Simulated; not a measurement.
# Mg2B3: a trial structure relaxed, part 2 of 2

The task: take a trial cell of Mg2B3 to zero force and stress.

DFT PBE, scalar-relativistic, plane waves, PAW. The steps go on from the part before.

### Step 4. Final relaxation

The end of the coarse run is made exact in the group found at a tolerance of 0.06 Å and reduced to its primitive cell.

Input file input.yaml:

```yaml
crystal:
  lattice:
    - [4.1898872665, 0.0, 0.0]
    - [-2.0949436333, 3.6285488118, 0.0]
    - [0.0, 0.0, 4.5239065985]
  atoms:
    - { symbol: Mg, position: [0.3333333333, 0.6666666667, 0.0] }
    - { symbol: Mg, position: [0.6666666667, 0.3333333333, 0.0] }
    - { symbol: B, position: [0.3333333333, 0.6666666667, 0.5] }
    - { symbol: B, position: [0.6666666667, 0.3333333333, 0.5] }
    - { symbol: B, position: [0.0, 0.0, 0.5] }
basis:
  ecutwfc: 420
kpoints:
  mp_grid: { grid: [12, 12, 8] }
hamiltonian:
  xc: pbe
scf:
  occupations: { method: gaussian, width: 0.1 }
output:
  forces: true
  stress: true
  eigenvalues: true
relax:
  adjacent_minimum: "off"
  f_tol: 0.01
  max_steps: 80
  cell: { stress_tol: 0.05 }
```

Launch:

```console
dft run input.yaml --threads 1 --pin off --max-ram 2560MiB --backend cpu --events-out ev --progress --plain --runs-dir out
```

Log:

```text
Warning: RAYON_NUM_THREADS=1 ignored (pool sized by the plan → 1); use --threads N
Engine: dft, aarch64-unknown-linux-gnu
Pseudopotentials: kind: paw
Pseudopotential: Mg, paw, valence charge 10, recommended cutoff 420 eV (normal), Mg.paw
Pseudopotential: B, paw, valence charge 3, recommended cutoff 420 eV (normal), B.paw
Functional definition: PBE
  parameter kappa = 0.804
  parameter beta = 0.06672455060314922
  exchange = pbe_x(kappa = kappa, mu = beta*pi^2/3)
  correlation = pbe_c(beta = beta)
Crystal: 5 atoms, lattice volume = 68.778 Å³
Basis set: ecut = 420 eV, 1317 PW (Γ), exchange–correlation on 60×60×64 points (8 copies of the dense FFT grid, shifted against one another)
Bands: 20, of which v1, the nominal top of the filled ones, is band 15 counted from 1 (14 counted from 0)
Symmetry: 24 space group operations
Space group: P6/mmm (ITA 191), of the structure as read, at distance tolerance 4.1e-5 Å
k-points: 95 of 1152
Non-local potential: Mg, projectors of the file, l = 0: 3, l = 1: 2, l = 2: 1
Non-local potential: B, projectors of the file, l = 0: 2, l = 1: 2, l = 2: 1
PAW form: soft (Blöchl's): semilocal exchange-correlation on the pseudo side does not see the compensation charge
PAW one-centre angular grid: Mg, 110 points (default); XC on 64 Gauss nodes
PAW one-centre angular grid: B, 110 points (default); XC on 64 Gauss nodes
Initial density: superposition of atomic densities (neutral atoms: chi_scale 0, normalization atom), corrected by the library's trained network
Initial wavefunctions: pseudopotential atomic-orbital guess
Functional: x = pbe(κ = 0.804, μ = 0.2195149727645171), c = pbe(β = 0.06672455060314922)
SCF iter   1: F=—  HF=-4305.681188 eV  |F-HF|=—  |Δ(HF+E_count)|=         —  Δρ=4.32e-3  dr2=3.42e-2  ethr=1.77e-3  ⟨swp⟩=5.2  Hψ=8778  notcnv=0
preconditioner: auto → Kerker (q_TF=auto, 2.363 Å⁻¹)  [metal: Δε(μ)=0.032 eV  Ē_g=6.695 eV  σ=0.100 eV  W_gap=0.18  n_scr=20 (ndim 8)  ℏωp=16.1 eV  f_vac=0.000  D(μ)=1.48/eV (n_scr^D=8)]
SCF iter   2: F=—  HF=-4305.675451 eV  |F-HF|=—  |Δ(HF+E_count)|=   5.74e-3  Δρ=2.42e-3  dr2=1.16e-2  ethr=1.18e-4  ⟨swp⟩=1.0  Hψ=2664  notcnv=0
SCF iter   3: F=—  HF=-4305.673078 eV  |F-HF|=—  |Δ(HF+E_count)|=   2.37e-3  Δρ=7.37e-4  dr2=3.73e-4  ethr=3.98e-5  ⟨swp⟩=2.3  Hψ=2422  notcnv=0
SCF iter   4: F=—  HF=-4305.672888 eV  |F-HF|=—  |Δ(HF+E_count)|=   1.90e-4  Δρ=2.77e-4  dr2=6.79e-5  ethr=1.29e-6  ⟨swp⟩=2.2  Hψ=3065  notcnv=0
SCF iter   5: F=—  HF=-4305.672860 eV  |F-HF|=—  |Δ(HF+E_count)|=   2.82e-5  Δρ=8.22e-5  dr2=5.66e-6  ethr=2.34e-7  ⟨swp⟩=2.3  Hψ=3183  notcnv=0  defer=3
SCF iter   6: F=—  HF=-4305.672859 eV  |F-HF|=—  |Δ(HF+E_count)|=   1.40e-6  Δρ=1.95e-5  dr2=3.86e-7  ethr=1.95e-8  ⟨swp⟩=2.4  Hψ=3229  notcnv=0  defer=4
SCF iter   7: F=-4305.672859 eV  HF=-4305.672859 eV  |F-HF|=2.60e-8  |Δ(HF+E_count)|=   7.09e-8  Δρ=7.74e-6  dr2=2.84e-8  ethr=3.45e-10  ⟨swp⟩=7.1  Hψ=8027  notcnv=0
SCF 1 converged in 7 iterations: F = -4305.672859 eV  dr2 = 2.84e-8
relax step   1: F+E_penalty+E_count = -4305.67285875 eV  Δ(F+E_penalty+E_count) = +0.000e0 eV  max|allowed force component| = 5.089e-17 eV/Å  Δτ_max = 0.0000 Å  P = -0.289 GPa  Ω = 68.778 Å³  (7 SCF iters, dr2 threshold 1.00e-7 eV, accepted)
Crystal: 5 atoms, lattice volume = 68.454 Å³
Basis set: ecut = 420 eV, 1305 PW (Γ), exchange–correlation on 60×60×64 points (8 copies of the dense FFT grid, shifted against one another)
Initial density: handed on by an earlier stage of this run
Initial wavefunctions: those handed on with the density
iter 1 solved again at ethr=8.46e-6 eV; its pass at ethr=3.10e-3 eV (dr2=2.45e-3 eV) is discarded
SCF iter   1: F=—  HF=-4305.685788 eV  |F-HF|=—  |Δ(HF+E_count)|=         —  Δρ=1.50e-3  dr2=2.40e-3  ethr=8.46e-6  ⟨swp⟩=1.1  Hψ=11181  notcnv=0
preconditioner: auto → Kerker (q_TF=auto, 2.364 Å⁻¹)  [metal: Δε(μ)=0.039 eV  Ē_g=6.728 eV  σ=0.100 eV  W_gap=0.21  n_scr=20 (ndim 8)  ℏωp=16.2 eV  f_vac=0.000  D(μ)=1.56/eV (n_scr^D=8)]
SCF iter   2: F=—  HF=-4305.685349 eV  |F-HF|=—  |Δ(HF+E_count)|=   4.39e-4  Δρ=7.84e-4  dr2=6.51e-4  ethr=8.28e-6  ⟨swp⟩=1.1  Hψ=1905  notcnv=0
SCF iter   3: F=—  HF=-4305.685188 eV  |F-HF|=—  |Δ(HF+E_count)|=   1.61e-4  Δρ=1.49e-4  dr2=2.77e-5  ethr=2.25e-6  ⟨swp⟩=1.3  Hψ=1930  notcnv=0
SCF iter   4: F=—  HF=-4305.685162 eV  |F-HF|=—  |Δ(HF+E_count)|=   2.62e-5  Δρ=4.24e-5  dr2=1.66e-6  ethr=9.56e-8  ⟨swp⟩=1.6  Hψ=1991  notcnv=0
SCF iter   5: F=-4305.685161 eV  HF=-4305.685161 eV  |F-HF|=1.70e-8  |Δ(HF+E_count)|=   1.67e-7  Δρ=1.02e-5  dr2=8.37e-8  ethr=1.72e-9  ⟨swp⟩=5.1  Hψ=7845  notcnv=0
SCF 2 converged in 5 iterations: F = -4305.685161 eV  dr2 = 8.37e-8
relax step   2: F+E_penalty+E_count = -4305.68516137 eV  Δ(F+E_penalty+E_count) = -1.230e-2 eV  max|allowed force component| = 4.163e-17 eV/Å  Δτ_max = 0.0000 Å  P = -0.429 GPa  Ω = 68.454 Å³  energy of the carried Pulay correction = +1.278e-4 eV  (5 SCF iters, dr2 threshold 5.00e-7 eV, accepted)
Crystal: 5 atoms, lattice volume = 67.003 Å³
Basis set: ecut = 420 eV, 1299 PW (Γ), exchange–correlation on 60×60×64 points (8 copies of the dense FFT grid, shifted against one another)
iter 1 solved again at ethr=1.30e-5 eV; its pass at ethr=3.10e-3 eV (dr2=3.76e-3 eV) is discarded
SCF iter   1: F=—  HF=-4305.695782 eV  |F-HF|=—  |Δ(HF+E_count)|=         —  Δρ=1.97e-3  dr2=3.77e-3  ethr=1.30e-5  ⟨swp⟩=1.0  Hψ=11266  notcnv=0
preconditioner: auto → Kerker (q_TF=auto, 2.373 Å⁻¹)  [metal: Δε(μ)=0.022 eV  Ē_g=6.844 eV  σ=0.100 eV  W_gap=0.12  n_scr=20 (ndim 8)  ℏωp=16.4 eV  f_vac=0.000  D(μ)=1.81/eV (n_scr^D=8)]
SCF iter   2: F=—  HF=-4305.695126 eV  |F-HF|=—  |Δ(HF+E_count)|=   6.56e-4  Δρ=1.15e-3  dr2=1.31e-3  ethr=1.30e-5  ⟨swp⟩=1.0  Hψ=1902  notcnv=0
SCF iter   3: F=—  HF=-4305.694803 eV  |F-HF|=—  |Δ(HF+E_count)|=   3.23e-4  Δρ=1.49e-4  dr2=2.12e-5  ethr=4.53e-6  ⟨swp⟩=1.3  Hψ=1942  notcnv=0
SCF iter   4: F=—  HF=-4305.694781 eV  |F-HF|=—  |Δ(HF+E_count)|=   2.15e-5  Δρ=5.28e-5  dr2=2.23e-6  ethr=7.30e-8  ⟨swp⟩=1.9  Hψ=2144  notcnv=0
SCF iter   5: F=-4305.694781 eV  HF=-4305.694781 eV  |F-HF|=3.48e-8  |Δ(HF+E_count)|=   1.32e-7  Δρ=1.19e-5  dr2=1.34e-7  ethr=1.72e-9  ⟨swp⟩=5.1  Hψ=7932  notcnv=0
SCF 3 converged in 5 iterations: F = -4305.694781 eV  dr2 = 1.34e-7
relax step   3: F+E_penalty+E_count = -4305.69478112 eV  Δ(F+E_penalty+E_count) = -9.620e-3 eV  max|allowed force component| = 1.147e-16 eV/Å  Δτ_max = 0.0000 Å  P = +0.343 GPa  Ω = 67.003 Å³  energy of the carried Pulay correction = +7.487e-4 eV  (5 SCF iters, dr2 threshold 5.00e-7 eV, accepted)
Crystal: 5 atoms, lattice volume = 67.074 Å³
iter 1 solved again at ethr=1.20e-5 eV; its pass at ethr=3.10e-3 eV (dr2=3.47e-3 eV) is discarded
SCF iter   1: F=—  HF=-4305.697615 eV  |F-HF|=—  |Δ(HF+E_count)|=         —  Δρ=1.63e-3  dr2=3.50e-3  ethr=1.20e-5  ⟨swp⟩=2.5  Hψ=10922  notcnv=0
preconditioner: auto → Kerker (q_TF=auto, 2.372 Å⁻¹)  [metal: Δε(μ)=0.025 eV  Ē_g=6.845 eV  σ=0.100 eV  W_gap=0.14  n_scr=20 (ndim 8)  ℏωp=16.3 eV  f_vac=0.000  D(μ)=1.76/eV (n_scr^D=8)]
SCF iter   2: F=—  HF=-4305.697013 eV  |F-HF|=—  |Δ(HF+E_count)|=   6.02e-4  Δρ=8.67e-4  dr2=1.02e-3  ethr=1.20e-5  ⟨swp⟩=1.1  Hψ=1906  notcnv=0
SCF iter   3: F=—  HF=-4305.696759 eV  |F-HF|=—  |Δ(HF+E_count)|=   2.54e-4  Δρ=1.75e-4  dr2=4.52e-5  ethr=3.52e-6  ⟨swp⟩=1.3  Hψ=1932  notcnv=0
SCF iter   4: F=—  HF=-4305.696728 eV  |F-HF|=—  |Δ(HF+E_count)|=   3.04e-5  Δρ=5.60e-5  dr2=2.90e-6  ethr=1.56e-7  ⟨swp⟩=1.6  Hψ=2008  notcnv=0
SCF iter   5: F=-4305.696728 eV  HF=-4305.696728 eV  |F-HF|=3.81e-8  |Δ(HF+E_count)|=   4.52e-7  Δρ=1.44e-5  dr2=1.50e-7  ethr=1.72e-9  ⟨swp⟩=5.4  Hψ=8065  notcnv=0
SCF 4 converged in 5 iterations: F = -4305.696728 eV  dr2 = 1.50e-7
relax step   4: F+E_penalty+E_count = -4305.69672760 eV  Δ(F+E_penalty+E_count) = -1.946e-3 eV  max|allowed force component| = 3.238e-17 eV/Å  Δτ_max = 0.0000 Å  P = +0.061 GPa  Ω = 67.074 Å³  energy of the carried Pulay correction = +7.059e-4 eV  (5 SCF iters, dr2 threshold 5.00e-7 eV, accepted)
Crystal: 5 atoms, lattice volume = 67.144 Å³
iter 1 solved again at ethr=3.60e-8 eV; its pass at ethr=3.10e-3 eV (dr2=1.04e-5 eV) is discarded
SCF iter   1: F=—  HF=-4305.696729 eV  |F-HF|=—  |Δ(HF+E_count)|=         —  Δρ=7.91e-5  dr2=1.00e-5  ethr=3.60e-8  ⟨swp⟩=2.0  Hψ=9850  notcnv=0
preconditioner: auto → Kerker (q_TF=auto, 2.372 Å⁻¹)  [metal: Δε(μ)=0.066 eV  Ē_g=6.842 eV  σ=0.100 eV  W_gap=0.33  n_scr=20 (ndim 8)  ℏωp=16.3 eV  f_vac=0.000  D(μ)=1.76/eV (n_scr^D=8)]
SCF iter   2: F=—  HF=-4305.696711 eV  |F-HF|=—  |Δ(HF+E_count)|=   1.83e-5  Δρ=3.54e-5  dr2=2.33e-6  ethr=3.45e-8  ⟨swp⟩=1.4  Hψ=1957  notcnv=0
SCF iter   3: F=—  HF=-4305.696711 eV  |F-HF|=—  |Δ(HF+E_count)|=   5.68e-7  Δρ=9.40e-6  dr2=1.51e-7  ethr=8.02e-9  ⟨swp⟩=1.8  Hψ=2088  notcnv=0
SCF iter   4: F=-4305.696711 eV  HF=-4305.696711 eV  |F-HF|=1.69e-9  |Δ(HF+E_count)|=   3.80e-8  Δρ=2.52e-6  dr2=6.02e-9  ethr=8.38e-11  ⟨swp⟩=4.2  Hψ=5722  notcnv=0
SCF 5 converged in 4 iterations: F = -4305.696711 eV  dr2 = 6.02e-9
relax step   5: F+E_penalty+E_count = -4305.69671055 eV  Δ(F+E_penalty+E_count) = +1.705e-5 eV  max|allowed force component| = 9.159e-17 eV/Å  Δτ_max = 0.0000 Å  P = -0.003 GPa  Ω = 67.144 Å³  energy of the carried Pulay correction = +6.743e-4 eV  (4 SCF iters, dr2 threshold 2.43e-8 eV, accepted)
Initial wavefunctions: pseudopotential atomic-orbital guess (no wavefunctions were taken with the density)
iter 1 solved again at ethr=1.08e-7 eV; its pass at ethr=3.10e-3 eV (dr2=3.13e-5 eV) is discarded
SCF iter   1: F=—  HF=-4305.696234 eV  |F-HF|=—  |Δ(HF+E_count)|=         —  Δρ=5.61e-5  dr2=1.57e-7  ethr=1.08e-7  ⟨swp⟩=3.0  Hψ=13519  notcnv=0
preconditioner: auto → Kerker (q_TF=auto, 2.372 Å⁻¹)  [metal: Δε(μ)=0.066 eV  Ē_g=6.842 eV  σ=0.100 eV  W_gap=0.34  n_scr=20 (ndim 8)  ℏωp=16.3 eV  f_vac=0.000  D(μ)=1.76/eV (n_scr^D=8)]
SCF iter   2: F=—  HF=-4305.696221 eV  |F-HF|=—  |Δ(HF+E_count)|=   1.28e-5  Δρ=2.98e-5  dr2=4.68e-8  ethr=5.42e-10  ⟨swp⟩=2.0  Hψ=3299  notcnv=0
SCF iter   3: F=—  HF=-4305.696222 eV  |F-HF|=—  |Δ(HF+E_count)|=   1.18e-6  Δρ=1.76e-6  dr2=1.18e-9  ethr=1.61e-10  ⟨swp⟩=2.0  Hψ=2532  notcnv=0
SCF iter   4: F=—  HF=-4305.696222 eV  |F-HF|=—  |Δ(HF+E_count)|=  3.34e-10  Δρ=7.04e-7  dr2=2.01e-10  ethr=4.07e-12  ⟨swp⟩=2.5  Hψ=2808  notcnv=0
SCF iter   5: F=-4305.696222 eV  HF=-4305.696222 eV  |F-HF|=5.46e-12  |Δ(HF+E_count)|=  3.35e-10  Δρ=1.31e-7  dr2=2.10e-11  ethr=1.00e-12  ⟨swp⟩=4.1  Hψ=5887  notcnv=0
SCF 6 converged in 5 iterations: F = -4305.696222 eV  dr2 = 2.10e-11
relax step   6: F+E_penalty+E_count = -4305.69622228 eV  Δ(F+E_penalty+E_count) = +4.883e-4 eV  max|allowed force component| = 9.899e-17 eV/Å  Δτ_max = 0.0000 Å  P = -0.010 GPa  Ω = 67.144 Å³  stress off target by 1.86e-2 GPa  SCF on the basis re-selected at this cell (its energy is not comparable with the rows above)  (5 SCF iters)
basis re-selected at this cell: Δ(F+E_penalty+E_count) = +4.883e-4 eV, ΔP = -0.007 GPa vs the last step (what re-selecting the basis moved, of the pressure what is left beyond the Pulay correction that the steps carried, after the strain that the cell walked since its last selection, with what the two solves' SCF thresholds leave and, on support functions, any second-order correction that the steps lacked; it is no measure of the basis error at this ecutwfc). This SCF's stress stands 1.86e-2 GPa from its target on what of the cell is left free (relax.cell.stress_tol is 5.00e-2 GPa) and its largest allowed force component is 9.90e-17 eV/Å (relax.f_tol is 1.00e-2 eV/Å): within both
SCF converged after 5 iterations
Free energy (F): -4305.696222 eV
Harris-Foulkes:  -4305.696222 eV  (|F-HF|=5.46e-12)
Internal energy: -4305.687401 eV  (E = F + TS)
E sigma→0 (E₀):  -4305.691811 eV
Entropy (-TS):   -0.008822 eV (-1.764 meV/atom)
Fermi energy:    7.062262 eV
--- Per-component energies (eV) ---
  E_band       = -673.906926
  E_kinetic    = 267.166880
  E_local      = -3460.173328  (includes V_loc(G=0)·N_el)
  E_nonlocal   = 233.374156
  E_hartree    = 1262.138805
  E_xc         = -146.173252
  E_vxc        = -178.656309  (∫ρ·V_xc dr)
  E_paw        = -818.092068  (= ΣΔE_a)
  E_vpaw       = -59.895938  (= ΣTr[D̂ρ^β])
  E_aug_tail   = -0.000010  (compensation charges beyond the density's cutoff)
  E_ewald      = -1643.928584
  E_smearing   = -0.008822  (= −TS)
  E_closure    = -0.000000  (closes the sum)
  Σ components = -4305.696222   (vs F -4305.696222, Δ=0.00e0)
--- Forces (eV/Å), atoms counted from 1 ---
  atom   1  Mg    -0.00000000     0.00000000     0.00000000
  atom   2  Mg     0.00000000    -0.00000000    -0.00000000
  atom   3  B     -0.00000000    -0.00000000    -0.00000000
  atom   4  B     -0.00000000     0.00000000     0.00000000
  atom   5  B      0.00000000     0.00000000     0.00000000
  max |Σ_I F_I| component: 3.24e-17 eV/Å
--- Stress (GPa, compression-positive) ---
       -0.018636      -0.000000      -0.000000
        0.000000      -0.018636      -0.000000
        0.000000      -0.000000       0.007025
  P = ⅓ Tr σ = -0.0101 GPa (-0.101 kbar)
--- Band table (eV; the first three rows and the last of 95) ---
  k-point 0: bands = ["-69.2279", "-69.1588", "-36.1261", "-36.1261", "-35.9075", "-35.9075", "-35.8561", "-35.7980", "-4.1577", "2.7013", "4.1942", "5.4277", "5.4277", "5.6307", "5.6307", "5.7665", "6.3080", "9.3157", "10.3614", "12.5808"]
  k-point 1: bands = ["-69.2279", "-69.1589", "-36.1261", "-36.1261", "-35.9075", "-35.9075", "-35.8562", "-35.7980", "-4.0977", "1.9373", "5.1344", "5.4590", "5.4590", "5.6575", "5.6575", "5.8041", "6.3458", "9.2262", "10.2653", "12.1405"]
  k-point 2: bands = ["-69.2279", "-69.1589", "-36.1261", "-36.1261", "-35.9075", "-35.9075", "-35.8562", "-35.7980", "-3.9380", "0.9386", "5.5388", "5.5388", "5.7247", "5.7247", "5.9016", "6.3338", "6.7662", "9.0079", "10.0458", "11.4111"]
  k-point 94: bands = ["-69.1934", "-69.1934", "-36.1551", "-36.0178", "-36.0178", "-35.8794", "-35.8270", "-35.8270", "-0.5242", "-0.5242", "-0.1947", "3.4055", "3.4055", "4.3642", "8.8159", "8.8159", "9.0448", "11.1322", "11.1322", "11.5948"]
--- Relaxed structure (5 steps of the walk, 5 accepted, 1 SCFs on fresh bases) ---
  F+E_penalty+E_count = -4305.69622228 eV   max|allowed force component| = 9.899e-17 eV/Å   (the final SCF, on the basis selected at the relaxed cell)
  cell:  # Å, volume = 67.1443 Å³
    - [4.098229980912229, 2.82360437086607e-11, -1.1414342377282653e-19]
    - [-2.0491149904805677, 3.5491712740068873, 5.707171188709545e-20]
    - [-1.2324297890032184e-19, 2.5518337813418486e-33, 4.616210391731524]
  atoms:
    - { symbol: Mg, position: [0.33333333333333326, 0.6666666666666666, 1.6132657549337837e-34] }
    - { symbol: Mg, position: [0.6666666666666667, 0.3333333333333333, -1.5648180798146291e-34] }
    - { symbol: B, position: [0.33333333333333326, 0.6666666666666666, 0.5] }
    - { symbol: B, position: [0.6666666666666667, 0.3333333333333333, 0.5] }
    - { symbol: B, position: [4.0023231656797245e-34, 3.0077046177852087e-35, 0.5] }
```

Run time: 29 s. Hardware: 1 thread of Arm Neoverse V2, shared host; peak memory 0.39 GiB.

The steps of the relaxation:

```
step  energy from step 1 (eV/cell)  largest force component (eV/Å)  pressure (GPa)  volume (Å³)
   1                        0.0000                          0.0000           -0.29        68.78
   2                       -0.0123                          0.0000           -0.43        68.45
   3                       -0.0219                          0.0000            0.34        67.00
   4                       -0.0239                          0.0000            0.06        67.07
   5                       -0.0239                          0.0000            0.00        67.14
   6                       -0.0234                          0.0000           -0.01        67.14
```

Step 1 is the start. Step 6 repeats the geometry before it on a plane-wave basis chosen anew for that cell, so its energy need not be comparable with the rows above.

|  | before | after | change |
| --- | --- | --- | --- |
| a (Å) | 4.190 | 4.098 | -2.2 % |
| b (Å) | 4.190 | 4.098 | -2.2 % |
| c (Å) | 4.524 | 4.616 | +2.0 % |
| volume (Å³/atom) | 13.76 | 13.43 | -2.4 % |
| shortest distance (Å) | 2.262 | 2.308 | +2.0 % |
| space group (0.01 Å) | P6/mmm | P6/mmm | same |

Forces and stress were held to the start's 24 operations: a distortion of lower symmetry was not tested.

### Step 5. The same system, input altered

input.yaml, as its differences from that of step 4:

```diff
@@ -2,5 +2,5 @@
   lattice:
-    - [4.1898872665, 0.0, 0.0]
-    - [-2.0949436333, 3.6285488118, 0.0]
-    - [0.0, 0.0, 4.5239065985]
+    - [4.0982299809, 0.0, 0.0]
+    - [-2.0491149905, 3.549171274, 0.0]
+    - [0.0, 0.0, 4.6162103917]
   atoms:
@@ -19,10 +19,7 @@
   occupations: { method: gaussian, width: 0.1 }
+  convergence: { dr2_threshold: 1.0e-16 }
+  max_iter: 50
 output:
   forces: true
+  eigenvalues: true
   stress: true
-  eigenvalues: true
-relax:
-  adjacent_minimum: "off"
-  f_tol: 0.01
-  max_steps: 80
-  cell: { stress_tol: 0.05 }
```

Launch:

```console
dft run input.yaml --threads 1 --pin off --max-ram 2560MiB --backend cpu --events-out ev --progress --plain --runs-dir out
```

Log (excerpt; [...] marks lines left out):

```text
Warning: RAYON_NUM_THREADS=1 ignored (pool sized by the plan → 1); use --threads N
[...]
Pseudopotentials: kind: paw
Pseudopotential: Mg, paw, valence charge 10, recommended cutoff 420 eV (normal), Mg.paw
Pseudopotential: B, paw, valence charge 3, recommended cutoff 420 eV (normal), B.paw
Functional definition: PBE
[...]
Crystal: 5 atoms, lattice volume = 67.144 Å³
Basis set: ecut = 420 eV, 1299 PW (Γ), exchange–correlation on 60×60×64 points (8 copies of the dense FFT grid, shifted against one another)
Bands: 20, of which v1, the nominal top of the filled ones, is band 15 counted from 1 (14 counted from 0)
Symmetry: 24 space group operations
Space group: P6/mmm (ITA 191), of the structure as read, at distance tolerance 4.1e-5 Å
k-points: 95 of 1152
[...]
SCF iter   1: F=—  HF=-4305.701116 eV  |F-HF|=—  |Δ(HF+E_count)|=         —  Δρ=4.01e-3  dr2=2.30e-2  ethr=1.77e-3  ⟨swp⟩=5.1  Hψ=8773  notcnv=0
[...]
SCF converged after 12 iterations
Free energy (F): -4305.696222 eV
[...]
E sigma→0 (E₀):  -4305.691811 eV
Entropy (-TS):   -0.008822 eV (-1.764 meV/atom)
Fermi energy:    7.062261 eV
[...]
--- Forces (eV/Å), atoms counted from 1 ---
  atom   1  Mg     0.00000000    -0.00000000     0.00000000
  atom   2  Mg    -0.00000000     0.00000000     0.00000000
  atom   3  B     -0.00000000     0.00000000     0.00000000
  atom   4  B      0.00000000    -0.00000000     0.00000000
  atom   5  B      0.00000000     0.00000000     0.00000000
[...]
--- Stress (GPa, compression-positive) ---
       -0.018631       0.000000       0.000000
        0.000000      -0.018631       0.000000
        0.000000       0.000000       0.007009
  P = ⅓ Tr σ = -0.0101 GPa (-0.101 kbar)
--- Band table (eV; the first three rows and the last of 95) ---
  k-point 0: bands = ["-69.2279", "-69.1589", "-36.1261", "-36.1261", "-35.9075", "-35.9075", "-35.8562", "-35.7980", "-4.1577", "2.7013", "4.1942", "5.4277", "5.4277", "5.6307", "5.6307", "5.7664", "6.3080", "9.3157", "10.3614", "12.5808"]
[...]
```

Run time: 6 s. Hardware: 1 thread of Arm Neoverse V2, shared host; peak memory 0.36 GiB.

### Step 6. Can this result be trusted?

The run converged and reported no error. Convergence says nothing about whether the input makes sense.

In the input, scf.convergence.dr2_threshold is 1.0e-16. What could go wrong: threshold needlessly tight. No harm here: the energy lies within 1 meV an atom of the sound run's.

To undo it: delete scf.convergence.dr2_threshold (the default then holds).

```csv
run,ending,energy change,pressure (GPa),gap (eV),force (eV/Å),cycles,time
step 4,converged,0,0.0,0.00,0.00,-,29 s
altered,converged,0.0 meV/atom,0.0,0.00,0.00,12,6 s
```

With the changed convergence setting the energy agrees within 0.5 meV/atom.

### Step 7. What came out

What follows sums up all 2 parts. Changes of volume or cell count from the first structure of part 1.

```
                              quantity                                                                       value
symmetry at the end (tolerance 0.05 Å)                                                space group P6/mmm (No. 191)
                     conventional cell  a = 4.098 Å, b = 4.098 Å, c = 4.616 Å, α = 90.00°, β = 90.00°, γ = 120.00°
                                volume                                                               13.43 Å³/atom
              energy over the elements                                                               +1.93 eV/atom
                       gap on the mesh                                                                none (metal)
```

The space group P6/mmm (No. 191) is kept, and the volume per atom shrinks by 4.7 % from the first guess. The formation energy is positive, so the separate elements lie lower. No finished test with a distortion of lower symmetry is shown, so the end may be a saddle point.
